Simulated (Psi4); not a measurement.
**GeSiH4 (SMILES [SiH3][GeH]) at U-wB97X/def2-TZVP**

What is the energy change on altering one bond length of GeSiH4 at U-wB97X/def2-TZVP? Input form: a Python script.

Program for the calculation: Psi4 1.11.

2 further runs of the same task are left out: 2 set aside as unsound or not needed.

## (1) The structure to begin with

The species is GeSiH4 (6 atoms), meant as a triplet with charge 0. SMILES: `[SiH3][GeH]`. The shape comes from GFN2-xTB, which is rough for such elements, and wasn't checked as a minimum.

Bond lengths: Si1–Ge2 2.352 Å, Si1–H3 1.473 Å, Si1–H4 1.463 Å, Si1–H5 1.473 Å, Ge2–H6 1.598 Å. Angles: Si1–Ge2–H6 106.0°, Ge2–Si1–H3 114.0°, Ge2–Si1–H4 102.6°, Ge2–Si1–H5 114.0°, H3–Si1–H4 110.2°, H3–Si1–H5 106.0°, H4–Si1–H5 110.2°.

## (2) A single-point energy at U-wB97X/def2-TZVP

Contents of geh4si.xyz:

```xyz
6
GeH4Si
Si    -0.283220    -0.251340    -0.527490
Ge     0.874610    -0.191000     1.518380
H     -1.640170     0.319480    -0.464590
H     -0.350550    -1.684650    -0.812530
H      0.402580     0.454350    -1.624160
H      0.996750     1.353160     1.910390
```

Contents of run.py:

```python
import psi4

psi4.set_memory(1600000000)
psi4.set_num_threads(1)
psi4.core.set_output_file('output.dat', False)

with open('geh4si.xyz') as f:
    atoms = ''.join(f.readlines()[2:])
m = psi4.geometry('0 3\n' + atoms + 'symmetry c1')

options = {'reference': 'uks', 'puream': True, 'e_convergence': 1e-09, 'd_convergence': 1e-08, 'scf_type': 'pk', 'dft_radial_points': 99, 'dft_spherical_points': 590, 'maxiter': 200}
psi4.set_options(options)

energy_value = psi4.energy("wb97x/def2-TZVP", molecule=m)
print('E =', round(energy_value, 9))
```

Started as:

```
$ python run.py
```

output.dat:

```text
=> Loading Basis Set <=

    Name: DEF2-TZVP
    Role: ORBITAL
    Keyword: BASIS

         ---------------------------------------------------------
                                   SCF
                              UKS Reference
                        1 Threads,   1525 MiB Core
         ---------------------------------------------------------

  ==> Geometry <==

    Molecular point group: c1
    Full point group: C1

    Geometry (in Angstrom), charge = 0, multiplicity = 3:

       Center              X                  Y                   Z               Mass
    ------------   -----------------  -----------------  -----------------  -----------------
         SI          -0.813125353547    -0.055880916139    -1.438325340658    27.976926534650
         GE           0.344704646453     0.004459083861     0.607544659342    73.921177761000
         H           -2.170075353547     0.514939083861    -1.375425340658     1.007825032230
         H           -0.880455353547    -1.489190916139    -1.723365340658     1.007825032230
         H           -0.127325353547     0.649809083861    -2.534995340658     1.007825032230
         H            0.466844646453     1.548619083861     0.999554659342     1.007825032230

  Running in c1 symmetry.

  Rotational constants: A =      2.09533  B =      0.12891  C =      0.12653 [cm^-1]
  Rotational constants: A =  62816.54315  B =   3864.68289  C =   3793.14173 [MHz]
  Nuclear repulsion =  145.968847440893683

  Charge       = 0
  Multiplicity = 3
  Electrons    = 50
  Nalpha       = 26
  Nbeta        = 24

  ==> Algorithm <==

  SCF Algorithm Type is PK.
  DIIS enabled.
  MOM disabled.
  Fractional occupation disabled.
  Guess Type is SAD.
  Energy threshold   = 1.00e-09
  Density threshold  = 1.00e-08
  Integral threshold = 1.00e-12

  ==> Primary Basis <==

  Basis Set: DEF2-TZVP
    Blend: DEF2-TZVP
    Number of shells: 45
    Number of basis functions: 109
    Number of Cartesian functions: 121
    Spherical Harmonics?: true
    Max angular momentum: 3

  ==> DFT Potential <==

   => LibXC <=

    Version 7.1.2

   => Composite Functional: WB97X <=

    wB97X Hyb-GGA Exchange-Correlation Functional

    Deriv               =              1
    GGA                 =           TRUE
    Meta                =          FALSE

    Exchange Hybrid     =           TRUE
    MP2 Hybrid          =          FALSE

   => Exchange-Correlation Functionals <=

    1.0000   wB97X range-separated functional

   => Exact (HF) Exchange <=

    0.8423            HF,LR [omega = 0.3000]
    0.1577               HF

   => LibXC Density Thresholds  <==

    XC_HYB_GGA_XC_WB97X:  1.00E-14

   => Molecular Quadrature <=

    Radial Scheme          =       TREUTLER
    Pruning Scheme         =           NONE
    Nuclear Scheme         =       TREUTLER

    Blocking Scheme        =         OCTREE
    BS radius alpha        =              1
    Pruning alpha          =              1
    Radial Points          =             99
    Spherical Points       =            590
    Total Points           =         332944
    Total Blocks           =           2444
    Max Points             =            256
    Max Functions          =            108
    Weights Tolerance      =       1.00E-15

  ==> Integral Setup <==

  Using in-core PK algorithm.
   Calculation information:
      Number of atoms:                   6
      Number of AO shells:              45
      Number of primitives:             89
      Number of atomic orbitals:       121
      Number of basis functions:       109

      Integral cutoff                 1.00e-12
      Number of threads:                 1

  Performing in-core PK
  Using 53919030 doubles for integral storage.
  We computed 474215 shell quartets total.
  Whereas there are 536130 unique shell quartets.

  Computing range-separated integrals for PK
  We computed 474215 wK shell quartets total.
  Whereas there are 536130 wK unique shell quartets.

  ==> DiskJK: Disk-Based J/K Matrices <==

    J tasked:                  Yes
    K tasked:                  Yes
    wK tasked:                 Yes
    Omega:               3.000E-01
    Memory [MiB]:             1076
    Schwarz Cutoff:          1E-12

  Cached 7.7% of DFT collocation blocks in 0.060 [GiB].

  Minimum eigenvalue in the overlap matrix is 2.4790649066E-03.
  Reciprocal condition number of the overlap matrix is 4.9467561466E-04.
    Using symmetric orthogonalization.

  ==> Pre-Iterations <==

  SCF Guess: Superposition of Atomic Densities via on-the-fly atomic UHF (no occupation information).

   -------------------------
    Irrep   Nso     Nmo
   -------------------------
     A        109     109
   -------------------------
    Total     109     109
   -------------------------

  ==> Iterations <==

                        Total Energy        Delta E     RMS |[F,P]|

   @UKS iter SAD: -2364.99996349591493   -2.36500e+03   0.00000e+00
   @UKS iter   1: -2367.28219137769884   -2.28223e+00   2.79620e-02 ADIIS/DIIS
   @UKS iter   2: -2365.45602598898449    1.82617e+00   4.75337e-02 ADIIS/DIIS
   @UKS iter   3: -2368.83296545717531   -3.37694e+00   2.61931e-03 ADIIS/DIIS
   @UKS iter   4: -2368.85053131895029   -1.75659e-02   2.24367e-04 ADIIS/DIIS
   @UKS iter   5: -2368.85144668970224   -9.15371e-04   9.22731e-05 DIIS
   @UKS iter   6: -2368.85175886502839   -3.12175e-04   4.18008e-05 DIIS
   @UKS iter   7: -2368.85185036613120   -9.15011e-05   1.92217e-05 DIIS
   @UKS iter   8: -2368.85187673598466   -2.63699e-05   9.00882e-06 DIIS
   @UKS iter   9: -2368.85188295824264   -6.22226e-06   4.76585e-06 DIIS
   @UKS iter  10: -2368.85188433797839   -1.37974e-06   1.75877e-06 DIIS
   @UKS iter  11: -2368.85188452311240   -1.85134e-07   6.66005e-07 DIIS
   @UKS iter  12: -2368.85188453981527   -1.67029e-08   2.04121e-07 DIIS
   @UKS iter  13: -2368.85188454099170   -1.17643e-09   4.81540e-08 DIIS
   @UKS iter  14: -2368.85188454107720   -8.54925e-11   1.28698e-08 DIIS
   @UKS iter  15: -2368.85188454107765   -4.54747e-13   4.88831e-09 DIIS
  Energy and wave function converged.

  ==> Post-Iterations <==

   Electrons on quadrature grid:
      Nalpha   =   26.0000001711 ; deviation = 1.711e-07
      Nbeta    =   24.0000000481 ; deviation = 4.813e-08
      Ntotal   =   50.0000002193 ; deviation = 2.193e-07

   @Spin Contamination Metric:   4.737077450E-03
   @S^2 Expected:                2.000000000E+00
   @S^2 Observed:                2.004737077E+00
   @S   Expected:                1.000000000E+00
   @S   Observed:                1.000000000E+00

    Orbital Energies [Eh]
    ---------------------

    Alpha Occupied:

       1A   -398.549357     2A    -66.125225     3A    -49.802755
       4A    -44.325245     5A    -44.325116     6A    -44.323183
       7A     -6.314920     8A     -5.388388     9A     -4.491441
      10A     -4.489981    11A     -4.486125    12A     -3.745407
      13A     -3.742695    14A     -3.742560    15A     -1.320484
      16A     -1.319848    17A     -1.318827    18A     -1.316194
      19A     -1.315933    20A     -0.708212    21A     -0.614630
      22A     -0.474393    23A     -0.468411    24A     -0.407669
      25A     -0.347386    26A     -0.278907

    Alpha Virtual:

      27A      0.088535    28A      0.096989    29A      0.116986
      30A      0.117282    31A      0.140733    32A      0.211903
      33A      0.217395    34A      0.230100    35A      0.235480
      36A      0.248847    37A      0.274732    38A      0.287136
      39A      0.329971    40A      0.355109    41A      0.372303
      42A      0.402231    43A      0.422671    44A      0.427510
      45A      0.455723    46A      0.477855    47A      0.478029
      48A      0.511367    49A      0.553610    50A      0.630611
      51A      0.665801    52A      0.683700    53A      0.694888
      54A      0.897503    55A      0.915468    56A      0.953444
      57A      0.971995    58A      0.985526    59A      1.021231
      60A      1.040546    61A      1.050379    62A      1.090240
      63A      1.101109    64A      1.102605    65A      1.130323
      66A      1.139493    67A      1.169859    68A      1.196842
      69A      1.207357    70A      1.212362    71A      1.238884
      72A      1.277424    73A      1.329017    74A      1.375067
      75A      1.455443    76A      1.469264    77A      1.499638
      78A      1.605272    79A      1.613438    80A      1.723527
      81A      1.909374    82A      1.948790    83A      1.961790
      84A      2.004199    85A      2.045080    86A      2.101809
      87A      2.124876    88A      2.156027    89A      2.357754
      90A      2.410166    91A      2.457759    92A      2.458007
      93A      2.588449    94A      2.717485    95A      2.731231
      96A      2.778730    97A      2.798311    98A      2.818637
      99A      2.926411   100A      2.949060   101A      2.971954
     102A      3.856785   103A      4.079306   104A      4.440252
     105A      5.340308   106A      6.254685   107A      6.271709
     108A      6.400972   109A     10.664118

    Beta Occupied:

       1A   -398.547042     2A    -66.124378     3A    -49.801471
       4A    -44.322706     5A    -44.322152     6A    -44.322025
       7A     -6.311551     8A     -5.387695     9A     -4.487313
      10A     -4.484925    11A     -4.484425    12A     -3.743275
      13A     -3.742262    14A     -3.741999    15A     -1.316494
      16A     -1.315081    17A     -1.314382    18A     -1.313069
      19A     -1.312303    20A     -0.682972    21A     -0.572612
      22A     -0.468744    23A     -0.458276    24A     -0.385490

    Beta Virtual:

      25A     -0.091888    26A     -0.033568    27A      0.096968
      28A      0.105159    29A      0.116049    30A      0.125127
      31A      0.140563    32A      0.207890    33A      0.224146
      34A      0.227935    35A      0.234550    36A      0.241380
      37A      0.269698    38A      0.285381    39A      0.346403
      40A      0.347378    41A      0.373353    42A      0.404419
      43A      0.414998    44A      0.431280    45A      0.452144
      46A      0.468366    47A      0.475483    48A      0.514242
      49A      0.549267    50A      0.630736    51A      0.668465
      52A      0.688007    53A      0.691354    54A      0.915568
      55A      0.929938    56A      0.965174    57A      0.987728
      58A      0.996294    59A      1.036722    60A      1.058848
      61A      1.062845    62A      1.111423    63A      1.114161
      64A      1.121118    65A      1.134233    66A      1.144038
      67A      1.181891    68A      1.206436    69A      1.224854
      70A      1.227080    71A      1.252256    72A      1.294044
      73A      1.347976    74A      1.380963    75A      1.458114
      76A      1.471483    77A      1.515505    78A      1.621995
      79A      1.625127    80A      1.729381    81A      1.923176
      82A      1.959201    83A      1.964517    84A      2.008594
      85A      2.050972    86A      2.108259    87A      2.129916
      88A      2.161190    89A      2.364651    90A      2.415310
      91A      2.459420    92A      2.463536    93A      2.595029
      94A      2.720954    95A      2.736097    96A      2.784506
      97A      2.804951    98A      2.822867    99A      2.930299
     100A      2.953541   101A      2.973652   102A      3.873876
     103A      4.094256   104A      4.449103   105A      5.349398
     106A      6.256382   107A      6.273717   108A      6.406096
     109A     10.666411

    Final Occupation by Irrep:
              A
    DOCC [    24 ]
    SOCC [     2 ]
    NA   [    26 ]
    NB   [    24 ]

  @UKS Final Energy: -2368.85188454107765

   => Energetics <=

    Nuclear Repulsion Energy =            145.9688474408936827
    One-Electron Energy =               -3589.1513394008165960
    Two-Electron Energy =                1153.3541638946101102
    DFT Exchange-Correlation Energy =     -79.0235564757647921
    Empirical Dispersion Energy =           0.0000000000000000
    VV10 Nonlocal Energy =                  0.0000000000000000
    Total Energy =                      -2368.8518845410781068

  UHF NO Occupations:
  HONO-2 :   24  A 1.9984093
  HONO-1 :   25  A 1.0000000
  HONO-0 :   26  A 1.0000000
  LUNO+0 :   27  A 0.0015907
  LUNO+1 :   28  A 0.0003368
  LUNO+2 :   29  A 0.0001862
  LUNO+3 :   30  A 0.0001479

Computation Completed

Properties will be evaluated at   0.000000,   0.000000,   0.000000 [a0]

Properties computed using the SCF density matrix

 Multipole Moments:

 ------------------------------------------------------------------------------------
     Multipole            Electronic (a.u.)      Nuclear  (a.u.)        Total (a.u.)
 ------------------------------------------------------------------------------------

 L = 1.  Multiply by 2.5417464519 to convert [e a0] to [Debye]
 Dipole X            :          5.7391125           -5.7905322           -0.0514197
 Dipole Y            :         -1.1830007            1.1046095           -0.0783912
 Dipole Z            :          9.9714796          -10.0710252           -0.0995457
 Magnitude           :                                                    0.1367425

 ------------------------------------------------------------------------------------

	total time  =         47 seconds =       0.78 minutes
```

The script printed:

```text
Memory set to   1.490 GiB by Python driver.
  Threads set to 1 by Python driver.
E = -2368.851884541
```

Run time: 50 s. Hardware: 1 thread of AMD EPYC 7R43 (Zen 3), shared host; peak memory 0.73 GiB.

(Continued in part 2 of 2.)
